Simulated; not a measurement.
# B3Br: a trial structure relaxed, part 2 of 2

Aim: relax B3Br from this start, random cell without symmetry, and see where it ends.

DFT PBE, scalar-relativistic, plane waves, PAW. The steps go on from the part before.

**3. Full relaxation**

Input file input.yaml:

```yaml
crystal:
  lattice:
    - [2.9446336872, 0.0, 0.0]
    - [0.0, 5.0553822516, 0.0]
    - [-0.9860696911, 0.0, 4.5467403343]
  atoms:
    - { symbol: B, position: [0.5072564217, 0.5, 0.9652900499] }
    - { symbol: B, position: [0.0254268805, 0.3396466077, 0.0189295508] }
    - { symbol: B, position: [0.0254268805, 0.6603533923, 0.0189295508] }
    - { symbol: Br, position: [0.1063909935, 0.0, 0.2629869372] }
basis:
  ecutwfc: 420
kpoints:
  mp_grid: { grid: [10, 6, 6] }
hamiltonian:
  xc: pbe
scf:
  occupations: { method: gaussian, width: 0.02 }
output:
  forces: true
  stress: true
  eigenvalues: true
relax:
  adjacent_minimum: "off"
  f_tol: 0.01
  max_steps: 80
  cell: { stress_tol: 0.05 }
```

On the command line:

```sh
dft run input.yaml --threads 1 --pin off --max-ram 2560MiB --backend cpu --events-out ev --progress --plain --runs-dir out
```

Output:

```text
Warning: RAYON_NUM_THREADS=1 ignored (pool sized by the plan → 1); use --threads N
Engine: dft, aarch64-unknown-linux-gnu
Pseudopotentials: kind: paw
Pseudopotential: B, paw, valence charge 3, recommended cutoff 420 eV (normal), B.paw
Pseudopotential: Br, paw, valence charge 7, recommended cutoff 420 eV (normal), Br.paw
Functional definition: PBE
  parameter kappa = 0.804
  parameter beta = 0.06672455060314922
  exchange = pbe_x(kappa = kappa, mu = beta*pi^2/3)
  correlation = pbe_c(beta = beta)
Crystal: 4 atoms, lattice volume = 67.684 Å³
Basis set: ecut = 420 eV, 1317 PW (Γ), exchange–correlation on 40×72×64 points (8 copies of the dense FFT grid, shifted against one another)
Bands: 12, of which v1, the nominal top of the filled ones, is band 8 counted from 1 (7 counted from 0)
Symmetry: 2 space group operations
Space group: Pm (ITA 6), of the structure as read, at distance tolerance 4.1e-5 Å
k-points: 128 of 360 (time reversal used)
Non-local potential: B, projectors of the file, l = 0: 2, l = 1: 2, l = 2: 1
Non-local potential: Br, projectors of the file, l = 0: 2, l = 1: 2, l = 2: 2
PAW form: soft (Blöchl's): semilocal exchange-correlation on the pseudo side does not see the compensation charge
PAW one-centre angular grid: B, 110 points (default); XC on 64 Gauss nodes
PAW one-centre angular grid: Br, 110 points (default); XC on 64 Gauss nodes
Initial density: superposition of atomic densities (neutral atoms: chi_scale 0, normalization atom), corrected by the library's trained network
Initial wavefunctions: pseudopotential atomic-orbital guess
Functional: x = pbe(κ = 0.804, μ = 0.2195149727645171), c = pbe(β = 0.06672455060314922)
SCF iter   1: F=—  HF=-3248.661432 eV  |F-HF|=—  |Δ(HF+E_count)|=         —  Δρ=7.41e-3  dr2=2.84e-2  ethr=1.77e-3  ⟨swp⟩=7.0  Hψ=11468  notcnv=0
preconditioner: auto → none  [insulator: Δε(μ)=1.166 eV  Ē_g=10.627 eV  σ=0.020 eV  W_gap=1.00  n_scr=8 (ndim 8)  ℏωp=18.1 eV  f_vac=0.047  D(μ)=0.00/eV (n_scr^D=0)  ε∞_Penn≈3.9]
SCF iter   2: F=—  HF=-3248.660962 eV  |F-HF|=—  |Δ(HF+E_count)|=   4.70e-4  Δρ=3.39e-3  dr2=5.34e-3  ethr=1.77e-4  ⟨swp⟩=3.0  Hψ=4085  notcnv=0
SCF iter   3: F=—  HF=-3248.661895 eV  |F-HF|=—  |Δ(HF+E_count)|=   9.33e-4  Δρ=1.45e-3  dr2=1.24e-3  ethr=3.34e-5  ⟨swp⟩=2.4  Hψ=2747  notcnv=0
SCF iter   4: F=—  HF=-3248.662038 eV  |F-HF|=—  |Δ(HF+E_count)|=   1.43e-4  Δρ=2.08e-4  dr2=2.58e-5  ethr=7.76e-6  ⟨swp⟩=2.4  Hψ=2786  notcnv=0
SCF iter   5: F=—  HF=-3248.662041 eV  |F-HF|=—  |Δ(HF+E_count)|=   2.69e-6  Δρ=5.43e-5  dr2=1.78e-6  ethr=1.61e-7  ⟨swp⟩=2.1  Hψ=2428  notcnv=0
SCF iter   6: F=—  HF=-3248.662043 eV  |F-HF|=—  |Δ(HF+E_count)|=   1.76e-6  Δρ=1.51e-5  dr2=1.79e-7  ethr=1.11e-8  ⟨swp⟩=2.0  Hψ=2435  notcnv=0
SCF iter   7: F=-3248.662043 eV  HF=-3248.662043 eV  |F-HF|=1.86e-8  |Δ(HF+E_count)|=   7.78e-8  Δρ=5.20e-6  dr2=1.41e-8  ethr=6.25e-10  ⟨swp⟩=6.0  Hψ=8066  notcnv=0
SCF 1 converged in 7 iterations: F = -3248.662043 eV  dr2 = 1.41e-8
relax step   1: F+E_penalty+E_count = -3248.66204279 eV  Δ(F+E_penalty+E_count) = +0.000e0 eV  max|allowed force component| = 2.394e-1 eV/Å  Δτ_max = 0.0000 Å  P = -0.261 GPa  Ω = 67.684 Å³  (7 SCF iters, dr2 threshold 1.00e-7 eV, accepted)
Crystal: 4 atoms, lattice volume = 67.917 Å³
Basis set: ecut = 420 eV, 1321 PW (Γ), exchange–correlation on 40×72×64 points (8 copies of the dense FFT grid, shifted against one another)
Initial density: handed on by an earlier stage of this run
Initial wavefunctions: those handed on with the density
iter 1 solved again at ethr=1.60e-6 eV; its pass at ethr=3.10e-3 eV (dr2=2.56e-4 eV) is discarded
SCF iter   1: F=—  HF=-3248.663200 eV  |F-HF|=—  |Δ(HF+E_count)|=         —  Δρ=4.80e-4  dr2=2.38e-4  ethr=1.60e-6  ⟨swp⟩=3.1  Hψ=12753  notcnv=0
preconditioner: auto → none  [insulator: Δε(μ)=1.196 eV  Ē_g=10.630 eV  σ=0.020 eV  W_gap=1.00  n_scr=8 (ndim 8)  ℏωp=18.0 eV  f_vac=0.045  D(μ)=0.00/eV (n_scr^D=0)  ε∞_Penn≈3.9]
SCF iter   2: F=—  HF=-3248.663130 eV  |F-HF|=—  |Δ(HF+E_count)|=   6.91e-5  Δρ=2.13e-4  dr2=3.25e-5  ethr=1.48e-6  ⟨swp⟩=2.3  Hψ=2316  notcnv=0
SCF iter   3: F=—  HF=-3248.663125 eV  |F-HF|=—  |Δ(HF+E_count)|=   5.82e-6  Δρ=9.27e-5  dr2=4.40e-6  ethr=2.03e-7  ⟨swp⟩=2.2  Hψ=2337  notcnv=0
SCF iter   4: F=—  HF=-3248.663125 eV  |F-HF|=—  |Δ(HF+E_count)|=   4.05e-7  Δρ=3.72e-5  dr2=6.39e-7  ethr=2.75e-8  ⟨swp⟩=2.2  Hψ=2324  notcnv=0
SCF iter   5: F=-3248.663125 eV  HF=-3248.663125 eV  |F-HF|=1.65e-8  |Δ(HF+E_count)|=   8.94e-8  Δρ=8.02e-6  dr2=2.41e-8  ethr=2.50e-9  ⟨swp⟩=6.2  Hψ=8202  notcnv=0
SCF 2 converged in 5 iterations: F = -3248.663125 eV  dr2 = 2.41e-8
relax step   2: F+E_penalty+E_count = -3248.66312519 eV  Δ(F+E_penalty+E_count) = -1.082e-3 eV  max|allowed force component| = 1.196e-1 eV/Å  Δτ_max = 0.0024 Å  P = -0.110 GPa  Ω = 67.917 Å³  energy of the carried Pulay correction = -1.825e-4 eV  (5 SCF iters, dr2 threshold 4.00e-7 eV, accepted)
Crystal: 4 atoms, lattice volume = 68.558 Å³
Basis set: ecut = 420 eV, 1333 PW (Γ), exchange–correlation on 40×72×64 points (8 copies of the dense FFT grid, shifted against one another)
iter 1 solved again at ethr=1.15e-5 eV; its pass at ethr=3.10e-3 eV (dr2=1.83e-3 eV) is discarded
SCF iter   1: F=—  HF=-3248.663927 eV  |F-HF|=—  |Δ(HF+E_count)|=         —  Δρ=1.04e-3  dr2=1.65e-3  ethr=1.15e-5  ⟨swp⟩=2.1  Hψ=12814  notcnv=0
preconditioner: auto → none  [insulator: Δε(μ)=1.227 eV  Ē_g=10.628 eV  σ=0.020 eV  W_gap=1.00  n_scr=8 (ndim 8)  ℏωp=17.9 eV  f_vac=0.057  D(μ)=0.00/eV (n_scr^D=0)  ε∞_Penn≈3.8]
SCF iter   2: F=—  HF=-3248.663541 eV  |F-HF|=—  |Δ(HF+E_count)|=   3.85e-4  Δρ=5.22e-4  dr2=2.58e-4  ethr=1.03e-5  ⟨swp⟩=2.0  Hψ=2774  notcnv=0
SCF iter   3: F=—  HF=-3248.663470 eV  |F-HF|=—  |Δ(HF+E_count)|=   7.12e-5  Δρ=2.31e-4  dr2=2.41e-5  ethr=1.61e-6  ⟨swp⟩=2.2  Hψ=2333  notcnv=0
SCF iter   4: F=—  HF=-3248.663477 eV  |F-HF|=—  |Δ(HF+E_count)|=   6.40e-6  Δρ=5.01e-5  dr2=1.13e-6  ethr=1.51e-7  ⟨swp⟩=2.7  Hψ=2529  notcnv=0
SCF iter   5: F=-3248.663477 eV  HF=-3248.663477 eV  |F-HF|=2.88e-8  |Δ(HF+E_count)|=   4.50e-7  Δρ=1.05e-5  dr2=5.46e-8  ethr=2.50e-9  ⟨swp⟩=7.0  Hψ=8713  notcnv=0
SCF 3 converged in 5 iterations: F = -3248.663477 eV  dr2 = 5.46e-8
relax step   3: F+E_penalty+E_count = -3248.66347699 eV  Δ(F+E_penalty+E_count) = -3.518e-4 eV  max|allowed force component| = 3.100e-2 eV/Å  Δτ_max = 0.0075 Å  P = +0.077 GPa  Ω = 68.558 Å³  energy of the carried Pulay correction = -6.796e-4 eV  (5 SCF iters, dr2 threshold 4.00e-7 eV, accepted)
Crystal: 4 atoms, lattice volume = 69.122 Å³
Basis set: ecut = 420 eV, 1337 PW (Γ), exchange–correlation on 40×72×64 points (8 copies of the dense FFT grid, shifted against one another)
iter 1 solved again at ethr=1.07e-5 eV; its pass at ethr=3.10e-3 eV (dr2=1.71e-3 eV) is discarded
SCF iter   1: F=—  HF=-3248.663781 eV  |F-HF|=—  |Δ(HF+E_count)|=         —  Δρ=9.23e-4  dr2=1.56e-3  ethr=1.07e-5  ⟨swp⟩=3.2  Hψ=13042  notcnv=0
preconditioner: auto → none  [insulator: Δε(μ)=1.237 eV  Ē_g=10.620 eV  σ=0.020 eV  W_gap=1.00  n_scr=8 (ndim 8)  ℏωp=17.9 eV  f_vac=0.065  D(μ)=0.00/eV (n_scr^D=0)  ε∞_Penn≈3.8]
SCF iter   2: F=—  HF=-3248.663375 eV  |F-HF|=—  |Δ(HF+E_count)|=   4.06e-4  Δρ=4.39e-4  dr2=2.28e-4  ethr=9.77e-6  ⟨swp⟩=2.2  Hψ=2833  notcnv=0
SCF iter   3: F=—  HF=-3248.663317 eV  |F-HF|=—  |Δ(HF+E_count)|=   5.79e-5  Δρ=1.73e-4  dr2=1.50e-5  ethr=1.42e-6  ⟨swp⟩=2.3  Hψ=2287  notcnv=0
SCF iter   4: F=—  HF=-3248.663305 eV  |F-HF|=—  |Δ(HF+E_count)|=   1.13e-5  Δρ=4.94e-5  dr2=9.68e-7  ethr=9.35e-8  ⟨swp⟩=2.4  Hψ=2435  notcnv=0
SCF iter   5: F=—  HF=-3248.663306 eV  |F-HF|=—  |Δ(HF+E_count)|=   5.84e-7  Δρ=1.08e-5  dr2=9.92e-8  ethr=6.05e-9  ⟨swp⟩=2.1  Hψ=2384  notcnv=0
SCF iter   6: F=-3248.663306 eV  HF=-3248.663306 eV  |F-HF|=1.89e-9  |Δ(HF+E_count)|=   3.53e-9  Δρ=2.13e-6  dr2=1.75e-9  ethr=3.75e-10  ⟨swp⟩=5.7  Hψ=7380  notcnv=0
SCF 4 converged in 6 iterations: F = -3248.663306 eV  dr2 = 1.75e-9
relax step   4: F+E_penalty+E_count = -3248.66330598 eV  Δ(F+E_penalty+E_count) = +1.710e-4 eV  max|allowed force component| = 4.248e-3 eV/Å  Δτ_max = 0.0071 Å  P = +0.015 GPa  Ω = 69.122 Å³  energy of the carried Pulay correction = -1.114e-3 eV  (6 SCF iters, dr2 threshold 6.01e-8 eV, accepted)
Crystal: 4 atoms, lattice volume = 69.676 Å³
Basis set: ecut = 420 eV, 1343 PW (Γ), exchange–correlation on 40×72×64 points (8 copies of the dense FFT grid, shifted against one another)
iter 1 solved again at ethr=9.48e-6 eV; its pass at ethr=3.10e-3 eV (dr2=1.52e-3 eV) is discarded
SCF iter   1: F=—  HF=-3248.663379 eV  |F-HF|=—  |Δ(HF+E_count)|=         —  Δρ=8.49e-4  dr2=1.37e-3  ethr=9.48e-6  ⟨swp⟩=3.1  Hψ=12801  notcnv=0
preconditioner: auto → none  [insulator: Δε(μ)=1.249 eV  Ē_g=10.616 eV  σ=0.020 eV  W_gap=1.00  n_scr=8 (ndim 8)  ℏωp=17.8 eV  f_vac=0.073  D(μ)=0.00/eV (n_scr^D=0)  ε∞_Penn≈3.8]
SCF iter   2: F=—  HF=-3248.663034 eV  |F-HF|=—  |Δ(HF+E_count)|=   3.46e-4  Δρ=4.19e-4  dr2=2.07e-4  ethr=8.55e-6  ⟨swp⟩=2.1  Hψ=2812  notcnv=0
SCF iter   3: F=—  HF=-3248.662981 eV  |F-HF|=—  |Δ(HF+E_count)|=   5.23e-5  Δρ=1.67e-4  dr2=1.38e-5  ethr=1.30e-6  ⟨swp⟩=2.3  Hψ=2290  notcnv=0
SCF iter   4: F=—  HF=-3248.662969 eV  |F-HF|=—  |Δ(HF+E_count)|=   1.27e-5  Δρ=4.34e-5  dr2=7.57e-7  ethr=8.64e-8  ⟨swp⟩=2.5  Hψ=2446  notcnv=0
SCF iter   5: F=—  HF=-3248.662968 eV  |F-HF|=—  |Δ(HF+E_count)|=   1.98e-7  Δρ=9.30e-6  dr2=7.38e-8  ethr=4.73e-9  ⟨swp⟩=2.1  Hψ=2370  notcnv=0
SCF iter   6: F=-3248.662968 eV  HF=-3248.662968 eV  |F-HF|=1.80e-9  |Δ(HF+E_count)|=   3.28e-9  Δρ=2.08e-6  dr2=1.69e-9  ethr=4.20e-11  ⟨swp⟩=4.0  Hψ=7461  notcnv=0
SCF 5 converged in 6 iterations: F = -3248.662968 eV  dr2 = 1.69e-9
relax step   5: F+E_penalty+E_count = -3248.66296848 eV  Δ(F+E_penalty+E_count) = +3.375e-4 eV  max|allowed force component| = 5.337e-3 eV/Å  Δτ_max = 0.0067 Å  P = +0.011 GPa  Ω = 69.676 Å³  energy of the carried Pulay correction = -1.536e-3 eV  (6 SCF iters, dr2 threshold 6.72e-9 eV, accepted)
Crystal: 4 atoms, lattice volume = 69.713 Å³
iter 1 solved again at ethr=6.32e-8 eV; its pass at ethr=3.10e-3 eV (dr2=1.01e-5 eV) is discarded
SCF iter   1: F=—  HF=-3248.662962 eV  |F-HF|=—  |Δ(HF+E_count)|=         —  Δρ=7.40e-5  dr2=9.66e-6  ethr=6.32e-8  ⟨swp⟩=2.9  Hψ=12092  notcnv=0
preconditioner: auto → none  [insulator: Δε(μ)=1.247 eV  Ē_g=10.613 eV  σ=0.020 eV  W_gap=1.00  n_scr=8 (ndim 8)  ℏωp=17.8 eV  f_vac=0.071  D(μ)=0.00/eV (n_scr^D=0)  ε∞_Penn≈3.8]
SCF iter   2: F=—  HF=-3248.662943 eV  |F-HF|=—  |Δ(HF+E_count)|=   1.94e-5  Δρ=3.11e-5  dr2=1.25e-6  ethr=6.04e-8  ⟨swp⟩=2.1  Hψ=2434  notcnv=0
SCF iter   3: F=—  HF=-3248.662942 eV  |F-HF|=—  |Δ(HF+E_count)|=   8.16e-7  Δρ=1.08e-5  dr2=5.82e-8  ethr=7.81e-9  ⟨swp⟩=2.4  Hψ=2303  notcnv=0
SCF iter   4: F=-3248.662942 eV  HF=-3248.662942 eV  |F-HF|=7.85e-10  |Δ(HF+E_count)|=   5.13e-9  Δρ=3.52e-6  dr2=5.22e-9  ethr=4.30e-11  ⟨swp⟩=5.9  Hψ=7506  notcnv=0
SCF 6 converged in 4 iterations: F = -3248.662942 eV  dr2 = 5.22e-9
relax step   6: F+E_penalty+E_count = -3248.66294204 eV  Δ(F+E_penalty+E_count) = +2.644e-5 eV  max|allowed force component| = 2.227e-3 eV/Å  Δτ_max = 0.0003 Å  P = -0.008 GPa  Ω = 69.713 Å³  energy of the carried Pulay correction = -1.564e-3 eV  (4 SCF iters, dr2 threshold 6.88e-9 eV, accepted)
Basis set: ecut = 420 eV, 1343 PW (Γ), exchange–correlation on 40×72×72 points (8 copies of the dense FFT grid, shifted against one another)
Initial wavefunctions: pseudopotential atomic-orbital guess (no wavefunctions were taken with the density)
iter 1 solved again at ethr=8.60e-7 eV; its pass at ethr=3.10e-3 eV (dr2=1.38e-4 eV) is discarded
SCF iter   1: F=—  HF=-3248.664696 eV  |F-HF|=—  |Δ(HF+E_count)|=         —  Δρ=7.10e-5  dr2=4.16e-7  ethr=8.60e-7  ⟨swp⟩=3.2  Hψ=16548  notcnv=0
eigensolver tolerance schedule: the retry pair's looser diagonalisation over-reported the residual by 329.61 of it (diagonalisation noise at 0.10 of the residual, at the tolerance the schedule requests for it); recorded, not acted on — ethr = c·dr2/N_el stays at c = 1.0e-1
preconditioner: auto → none  [insulator: Δε(μ)=1.245 eV  Ē_g=10.612 eV  σ=0.020 eV  W_gap=1.00  n_scr=8 (ndim 8)  ℏωp=17.8 eV  f_vac=0.068  D(μ)=0.00/eV (n_scr^D=0)  ε∞_Penn≈3.8]
SCF iter   2: F=—  HF=-3248.664687 eV  |F-HF|=—  |Δ(HF+E_count)|=   9.57e-6  Δρ=3.71e-5  dr2=1.23e-7  ethr=2.60e-9  ⟨swp⟩=2.6  Hψ=2859  notcnv=0
SCF iter   3: F=—  HF=-3248.664689 eV  |F-HF|=—  |Δ(HF+E_count)|=   2.21e-6  Δρ=9.37e-6  dr2=6.74e-8  ethr=7.67e-10  ⟨swp⟩=2.0  Hψ=2460  notcnv=0
SCF iter   4: F=—  HF=-3248.664689 eV  |F-HF|=—  |Δ(HF+E_count)|=   7.04e-8  Δρ=9.99e-7  dr2=4.72e-10  ethr=4.21e-10  ⟨swp⟩=2.1  Hψ=2299  notcnv=0
SCF iter   5: F=-3248.664689 eV  HF=-3248.664689 eV  |F-HF|=6.14e-11  |Δ(HF+E_count)|=  3.88e-10  Δρ=3.13e-7  dr2=3.00e-11  ethr=1.00e-12  ⟨swp⟩=4.4  Hψ=7815  notcnv=0
SCF 7 converged in 5 iterations: F = -3248.664689 eV  dr2 = 3.00e-11
relax step   7: F+E_penalty+E_count = -3248.66468897 eV  Δ(F+E_penalty+E_count) = -1.747e-3 eV  max|allowed force component| = 2.005e-3 eV/Å  Δτ_max = 0.0000 Å  P = +0.019 GPa  Ω = 69.713 Å³  stress off target by 4.50e-2 GPa  SCF on the basis re-selected at this cell (its energy is not comparable with the rows above)  (5 SCF iters)
basis re-selected at this cell: Δ(F+E_penalty+E_count) = -1.747e-3 eV, ΔP = +0.027 GPa vs the last step (what re-selecting the basis moved, of the pressure what is left beyond the Pulay correction that the steps carried, after the strain that the cell walked since its last selection, with what the two solves' SCF thresholds leave and, on support functions, any second-order correction that the steps lacked; it is no measure of the basis error at this ecutwfc). The dense FFT grid was sized anew with the basis: this SCF ran on 20×36×36 points, the steps before it on 20×36×32, so part of this shift can come from that change (see relax.cell in the input reference). This SCF's stress stands 4.50e-2 GPa from its target on what of the cell is left free (relax.cell.stress_tol is 5.00e-2 GPa) and its largest allowed force component is 2.01e-3 eV/Å (relax.f_tol is 1.00e-2 eV/Å): within both
SCF converged after 5 iterations
Free energy (F): -3248.664689 eV
Harris-Foulkes:  -3248.664689 eV  (|F-HF|=6.14e-11)
Internal energy: -3248.664689 eV  (E = F + TS)
E sigma→0 (E₀):  -3248.664689 eV
Fermi energy:    4.366067 eV
--- Per-component energies (eV) ---
  E_band       = -48.358865
  E_kinetic    = 275.393697
  E_local      = -508.547896  (includes V_loc(G=0)·N_el)
  E_nonlocal   = 105.598922
  E_hartree    = 156.329113
  E_xc         = -357.709048
  E_vxc        = -213.714487  (∫ρ·V_xc dr)
  E_paw        = -2482.604819  (= ΣΔE_a)
  E_vpaw       = -19.747326  (= ΣTr[D̂ρ^β])
  E_aug_tail   = -0.000009  (compensation charges beyond the density's cutoff)
  E_ewald      = -437.124649
  E_smearing   = -0.000000  (= −TS)
  E_closure    = -0.000000  (closes the sum)
  Σ components = -3248.664689   (vs F -3248.664689, Δ=0.00e0)
--- Forces (eV/Å), atoms counted from 1 ---
  atom   1  B     -0.00079857     0.00000000    -0.00051813
  atom   2  B      0.00042534    -0.00200544     0.00004237
  atom   3  B      0.00042534     0.00200544     0.00004237
  atom   4  Br    -0.00005206     0.00000000     0.00043070
  max |Σ_I F_I| component: 2.70e-6 eV/Å
--- Stress (GPa, compression-positive) ---
       -0.008222       0.000000      -0.002738
        0.000000       0.019855       0.000000
       -0.002738       0.000000       0.044842
  P = ⅓ Tr σ = 0.0188 GPa (0.188 kbar)
--- Band table (eV; the first three rows and the last of 128) ---
  k-point 0: bands = ["-13.6810", "-8.0829", "-4.5510", "-1.7591", "0.2235", "0.3776", "1.9939", "3.4896", "5.3082", "8.6786", "8.9168", "9.2002"]
  k-point 1: bands = ["-13.6724", "-8.0880", "-4.5305", "-1.8983", "0.2211", "0.3655", "1.8721", "3.4908", "5.6006", "8.9140", "8.9675", "9.2653"]
  k-point 2: bands = ["-13.6552", "-8.0991", "-4.4882", "-2.1355", "0.2165", "0.2990", "1.6416", "3.4931", "6.2748", "8.9082", "9.3400", "9.5815"]
  k-point 127: bands = ["-12.4463", "-6.8049", "-4.2190", "-2.7787", "-2.3626", "-1.3203", "1.8311", "3.5918", "4.9888", "5.7208", "7.8757", "8.6601"]
--- Relaxed structure (6 steps of the walk, 6 accepted, 1 SCFs on fresh bases) ---
  F+E_penalty+E_count = -3248.66468897 eV   max|allowed force component| = 2.005e-3 eV/Å   (the final SCF, on the basis selected at the relaxed cell)
  cell:  # Å, volume = 69.7127 Å³
    - [2.9416269837192637, 0.0, -0.004201923861578945]
    - [0.0, 5.049248480407718, 0.0]
    - [-0.9915509289194203, 0.0, 4.6949210061425415]
  atoms:
    - { symbol: B, position: [0.507733118393334, 0.5, 0.9681055291081219] }
    - { symbol: B, position: [0.0254281701726483, 0.34042666806139854, 0.02012376833631017] }
    - { symbol: B, position: [0.0254281701726483, 0.6595733319386013, 0.02012376833631017] }
    - { symbol: Br, position: [0.10591171746136935, 0.0, 0.2577830229192577] }
```

It took 88 s on 1 thread of Arm Neoverse V2, shared host; peak memory 0.44 GiB.

Step by step:

| step | E - E(step 1) (eV/cell) | largest force component (eV/Å) | pressure (GPa) | volume (Å³) |
| --- | --- | --- | --- | --- |
| 1 | 0.0000 | 0.2394 | -0.26 | 67.68 |
| 2 | -0.0011 | 0.1196 | -0.11 | 67.92 |
| 3 | -0.0014 | 0.0310 | 0.08 | 68.56 |
| 4 | -0.0013 | 0.0042 | 0.01 | 69.12 |
| 5 | -0.0009 | 0.0053 | 0.01 | 69.68 |
| 6 | -0.0009 | 0.0022 | -0.01 | 69.71 |
| 7 | -0.0026 | 0.0020 | 0.02 | 69.71 |

Step 1 is the start. Step 7 repeats the geometry before it on a plane-wave basis chosen anew for that cell, so its energy need not be comparable with the rows above.

|  | before | after | change |
| --- | --- | --- | --- |
| a (Å) | 2.945 | 2.942 | -0.1 % |
| b (Å) | 5.055 | 5.049 | -0.1 % |
| c (Å) | 4.652 | 4.798 | +3.1 % |
| β (°) | 102.24 | 102.01 | -0.2 % |
| volume (Å³/atom) | 16.92 | 17.43 | +3.0 % |
| shortest distance (Å) | 1.621 | 1.611 | -0.6 % |
| space group (0.01 Å) | Pm | Pm | same |

The run keeps the 2 symmetry operations of the start, so it could not have lowered the symmetry.

**4. Changed: occupations.width 0.1**

Input file input.yaml:

```yaml
crystal:
  lattice:
    - [2.9416269837, 0.0, -0.0042019239]
    - [0.0, 5.0492484804, 0.0]
    - [-0.9915509289, 0.0, 4.6949210061]
  atoms:
    - { symbol: B, position: [0.5077331184, 0.5, 0.9681055291] }
    - { symbol: B, position: [0.0254281702, 0.3404266681, 0.0201237683] }
    - { symbol: B, position: [0.0254281702, 0.6595733319, 0.0201237683] }
    - { symbol: Br, position: [0.1059117175, 0.0, 0.2577830229] }
basis:
  ecutwfc: 420
kpoints:
  mp_grid: { grid: [10, 6, 6] }
hamiltonian:
  xc: pbe
scf:
  occupations: { method: gaussian, width: 0.1 }
output:
  forces: true
  eigenvalues: true
  stress: true
```

On the command line:

```sh
dft run input.yaml --threads 1 --pin off --max-ram 2560MiB --backend cpu --events-out ev --progress --plain --runs-dir out
```

Output, cut to the lines that bear on the results:

```text
Warning: RAYON_NUM_THREADS=1 ignored (pool sized by the plan → 1); use --threads N
[...]
[... 4 set-up lines as earlier in the session ...]
[...]
Crystal: 4 atoms, lattice volume = 69.713 Å³
Basis set: ecut = 420 eV, 1343 PW (Γ), exchange–correlation on 40×72×72 points (8 copies of the dense FFT grid, shifted against one another)
Bands: 12, of which v1, the nominal top of the filled ones, is band 8 counted from 1 (7 counted from 0)
[... 2 set-up lines as earlier in the session ...]
k-points: 128 of 360 (time reversal used)
[...]
SCF iter   1: F=—  HF=-3248.663668 eV  |F-HF|=—  |Δ(HF+E_count)|=         —  Δρ=7.31e-3  dr2=2.79e-2  ethr=1.77e-3  ⟨swp⟩=6.0  Hψ=10871  notcnv=0
[...]
SCF iter   7: F=-3248.664689 eV  HF=-3248.664689 eV  |F-HF|=1.76e-8  |Δ(HF+E_count)|=   1.08e-7  Δρ=5.08e-6  dr2=1.41e-8  ethr=6.25e-10  ⟨swp⟩=7.0  Hψ=8791  notcnv=0
[...]
SCF converged after 7 iterations
Free energy (F): -3248.664689 eV
[...]
E sigma→0 (E₀):  -3248.664689 eV
Fermi energy:    4.366042 eV
[...]
--- Forces (eV/Å), atoms counted from 1 ---
  atom   1  B     -0.00079820     0.00000000    -0.00049745
  atom   2  B      0.00042463    -0.00201573     0.00006943
  atom   3  B      0.00042463     0.00201573     0.00006943
  atom   4  Br    -0.00004913    -0.00000000     0.00043209
[...]
--- Stress (GPa, compression-positive) ---
       -0.007992       0.000000      -0.002739
        0.000000       0.019611      -0.000000
       -0.002739      -0.000000       0.044836
  P = ⅓ Tr σ = 0.0188 GPa (0.188 kbar)
--- Band table (eV; the first three rows and the last of 128) ---
  k-point 0: bands = ["-13.6810", "-8.0828", "-4.5511", "-1.7591", "0.2236", "0.3776", "1.9939", "3.4896", "5.3082", "8.6787", "8.9168", "9.2002"]
[...]
```

It took 10 s on 1 thread of Arm Neoverse V2, shared host; peak memory 0.39 GiB.

```
    run     ending       energy change  pressure (GPa)  gap (eV)  force (eV/Å)  cycles  time
 step 3  converged                   0             0.0      1.25          0.00       -  88 s
variant  converged  0.0 meV/atom (σ→0)             0.0      1.25          0.00       7  10 s
```

The changed input (smearing) leaves the energy the same to the digits printed.

**5. Results**

The summary covers parts 1 to 2. Changes of volume or cell count from the first structure of part 1.

Formation energies count from the elements, computed with the same settings in runs not shown here.

| quantity | value |
| --- | --- |
| cell | a = 2.942 Å, b = 5.049 Å, c = 4.798 Å, α = 90.00°, β = 102.01°, γ = 90.00° |
| space group | Pm (No. 6) |
| volume | 17.43 Å³/atom |
| gap on the mesh | 1.25 eV |
| formation energy from the elements | +0.565 eV/atom |

**Reading.** The structure ended in another space group than at the start: P1 to Pm. The formation energy of +0.56 eV/atom is positive, so the elements lie lower than this structure; another structure of the compound can lie lower. Where a structure here is layered, its layers are held mostly by dispersion, which this level lacks, so their spacing and the stiffness across them are unreliable there.

These are semilocal Kohn-Sham gaps, which aren't the measured quantity. Such gaps usually fall short of the measured ones.
